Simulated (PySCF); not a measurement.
**doublet [CrO3]+ at 6 levels**

Wanted: a comparison of 6 runs (U-wB97X/def2-SVP, UBHLYP/def2-SVP, UPBE/def2-SVP, USVWN5/def2-SVP, USCS-MP2/def2-SVP, UCCSD(T)/def2-SVP) of doublet [CrO3]+. 

Program for the calculation: PySCF 2.14.0.

3 further runs of the same task are left out: 1 that didn't finish, 2 set aside as unsound or not needed.

## Step 1: The system as given

The species is [CrO3]+ (4 atoms), meant as a doublet with charge +1. SMILES of the parent species: `[O]=[Cr](=[O])=[O]`. Geometry: a GFN2-xTB relaxation, a rough one for these elements and not checked as a minimum. That shape belongs to the parent species and isn't relaxed for this state.

Bond lengths: O1–Cr2 1.558 Å, Cr2–O3 1.558 Å, Cr2–O4 1.558 Å. Angles: O1–Cr2–O3 112.0°, O1–Cr2–O4 111.9°, O3–Cr2–O4 112.0°.

## Step 2: A single-point energy at U-wB97X/def2-SVP (run 1)

File input.py:

```python
from pyscf import gto, dft

mol = gto.M(
    atom='''
O     -2.159050    -1.121231     1.437685
Cr     0.088553     0.481049     0.412716
O      2.597977    -1.058266     0.345555
O     -0.527460     1.698467    -2.195956
''',
    unit='bohr',
    verbose=4,
    charge=1,
    basis='def2-svp',
    max_memory=1860,
    spin=1,
)

myscf = dft.UKS(mol, xc='wb97x')
myscf.conv_tol = 1e-10
myscf.grids.level = 5
myscf.kernel()
if not myscf.converged:
    myscf = myscf.newton().run(myscf.mo_coeff, myscf.mo_occ)

e_tot = myscf.e_tot
print('Final energy', e_tot)
```

On the command line:

```
OMP_NUM_THREADS=1 python input.py
```

The program printed:

```text
PySCF version 2.14.0

[... 52 lines left out ...]
WARN: HOMO -0.485585289971254 >= LUMO -0.485585289971255
[... 134 lines left out ...]
converged SCF energy = -1269.26463754234  <S^2> = 0.89699892  2S+1 = 2.1419607
Final energy -1269.2646375423426
```

Wall time 65 s (1 thread of Arm Neoverse V1, shared host); peak memory 0.38 GiB.

## Step 3: A single-point energy at UBHLYP/def2-SVP (run 2)

File job.py:

```python
from pyscf import gto, dft

mol = gto.Mole()
mol.atom = [
    ('O', (-1.142520, -0.593330, 0.760790)),
    ('Cr', (0.046860, 0.254560, 0.218400)),
    ('O', (1.374790, -0.560010, 0.182860)),
    ('O', (-0.279120, 0.898790, -1.162050)),
]
mol.verbose = 4
mol.basis = 'def2-svp'
mol.max_memory = 1860
mol.spin = 1
mol.charge = 1
mol.build()

calc0 = dft.UKS(mol, xc='bhandhlyp')
calc0.conv_tol = 1e-10
calc0.grids.level = 5
calc0.kernel()
if not calc0.converged:
    calc0 = calc0.newton().run(calc0.mo_coeff, calc0.mo_occ)

e_final = calc0.e_tot
print(f'total energy: {e_final:.8f} hartree')
```

On the command line:

```
OMP_NUM_THREADS=1 python job.py
```

The program printed:

```text
PySCF version 2.14.0

[... 53 lines left out ...]
WARN: HOMO -0.483712954814892 >= LUMO -0.483712954814891
[... 79 lines left out ...]
SCF not converged.
SCF energy = -1269.08738854205 after 50 cycles  <S^2> = 1.4069597  2S+1 = 2.5744589
[... 58 lines left out ...]
converged SCF energy = -1269.08739614705  <S^2> = 1.4331311  2S+1 = 2.5947109
total energy: -1269.08739615 hartree
```

Run time: 2.7 min. Hardware: 1 thread of Arm Neoverse V1, shared host; peak memory 0.54 GiB.

## Step 4: A single-point energy at UPBE/def2-SVP (run 3)

File calc.py:

```python
from pyscf import gto, dft

mol = gto.M(
    atom=[
    ('O', (-1.142520, -0.593330, 0.760790)),
    ('Cr', (0.046860, 0.254560, 0.218400)),
    ('O', (1.374790, -0.560010, 0.182860)),
    ('O', (-0.279120, 0.898790, -1.162050)),
],
    spin=1,
    verbose=3,
    basis='def2-svp',
    charge=1,
    max_memory=1860,
)

myscf = dft.UKS(mol)
myscf.xc = 'pbe'
myscf.conv_tol = 1e-10
myscf.grids.level = 5
myscf.kernel()
if not myscf.converged:
    myscf = myscf.newton().run(myscf.mo_coeff, myscf.mo_occ)

e_final = myscf.e_tot
print('E = %.10f Eh' % e_final)
```

On the command line:

```
OMP_NUM_THREADS=1 python calc.py
```

The program printed:

```text
WARN: HOMO -0.438485413684975 >= LUMO -0.438485413684976

SCF not converged.
SCF energy = -1269.01229223029 after 50 cycles  <S^2> = 0.772631  2S+1 = 2.0225044
converged SCF energy = -1269.01229223203  <S^2> = 0.77263087  2S+1 = 2.0225043
E = -1269.0122922320 Eh
```

Wall time 34 s (1 thread of Arm Neoverse V1, shared host); peak memory 0.53 GiB.

Runs 4 to 5 aren't shown in full; the table further down has their settings and results.

## Step 5: A single-point energy at UCCSD(T)/def2-SVP (run 6)

File input.xyz:

```xyz
4
CrO3
O     -1.142520    -0.593330     0.760790
Cr     0.046860     0.254560     0.218400
O      1.374790    -0.560010     0.182860
O     -0.279120     0.898790    -1.162050
```

File job.py:

```python
from pyscf import gto, cc

mol = gto.M(
    atom='input.xyz',
    max_memory=1860,
    spin=1,
    charge=1,
    basis='def2-svp',
    verbose=3,
)

mf = mol.UHF()
mf.conv_tol = 1e-10
mf.kernel()
if not mf.converged:
    mf = mf.newton().run(mf.mo_coeff, mf.mo_occ)

mycc = cc.CCSD(mf, frozen=8)
mycc.kernel()
e_t = mycc.ccsd_t()
e_tot = mycc.e_tot + e_t
print('E(%s) = %.9f' % ('CCSD(T)', e_tot))
```

On the command line:

```
OMP_NUM_THREADS=1 python job.py
```

The program printed:

```text
SCF not converged.
SCF energy = -1266.83073873628 after 50 cycles  <S^2> = 2.5174776  2S+1 = 3.3271475
converged SCF energy = -1266.83073778573  <S^2> = 2.5153531  2S+1 = 3.3258702
E(UCCSD) = -1267.884945192324  E_corr = -1.054207406594177
UCCSD(T) correction = -0.0947070827452567
E(CCSD(T)) = -1267.979652275
```

It took 3.5 min on 1 thread of Arm Neoverse V1, shared host; peak memory 0.82 GiB.

## Step 6: All runs side by side

```
run              level  integration grid  frozen core orbitals   energy (Eh)  HOMO energy (eV)  LUMO energy (eV)   ⟨S²⟩  wall time
  1   U-wB97X/def2-SVP                 5                     –  -1269.264638            -19.48            -12.17  0.897       65 s
  2    UBHLYP/def2-SVP                 5                     –  -1269.087396            -17.93            -12.35  1.433    2.7 min
  3      UPBE/def2-SVP                 5                     –  -1269.012292            -16.11            -15.23  0.773       34 s
  4    USVWN5/def2-SVP                 5                     –  -1265.650618            -16.42            -15.66  0.767       21 s
  5  USCS-MP2/def2-SVP                 –                     8  -1267.736350            -19.43             -7.58  2.515      5.4 s
  6  UCCSD(T)/def2-SVP                 –                     8  -1267.979652            -19.43             -7.58  2.515    3.5 min
```

## Step 7: What came out

| quantity | value |
| --- | --- |
| run 6: total energy | -1267.97965 Eh |
| run 6: HOMO energy (Hartree–Fock orbitals) (highest over α and β) | -19.43 eV |
| run 6: LUMO energy (Hartree–Fock orbitals) (lowest over α and β) | -7.58 eV |
| run 6: correlation energy (8 core orbitals frozen) | -1148.9 mEh |
| run 6: (T) correction | -94.71 mEh |
| run 6: ⟨S²⟩ of the reference determinant | 2.515 |
| run 6: T1 diagnostic | 0.118 |

In words: Totals of different functionals can't be ranked against each other. Spin contamination of the reference: run 5 ⟨S²⟩ = 2.52, run 6 ⟨S²⟩ = 2.52, run 2 ⟨S²⟩ = 1.43, run 1 ⟨S²⟩ = 0.90. Where it is this large, the reference is a mixture of spin states, and values that rest on it are in doubt. All runs together took 8.3 min, the longest 3.5 min.
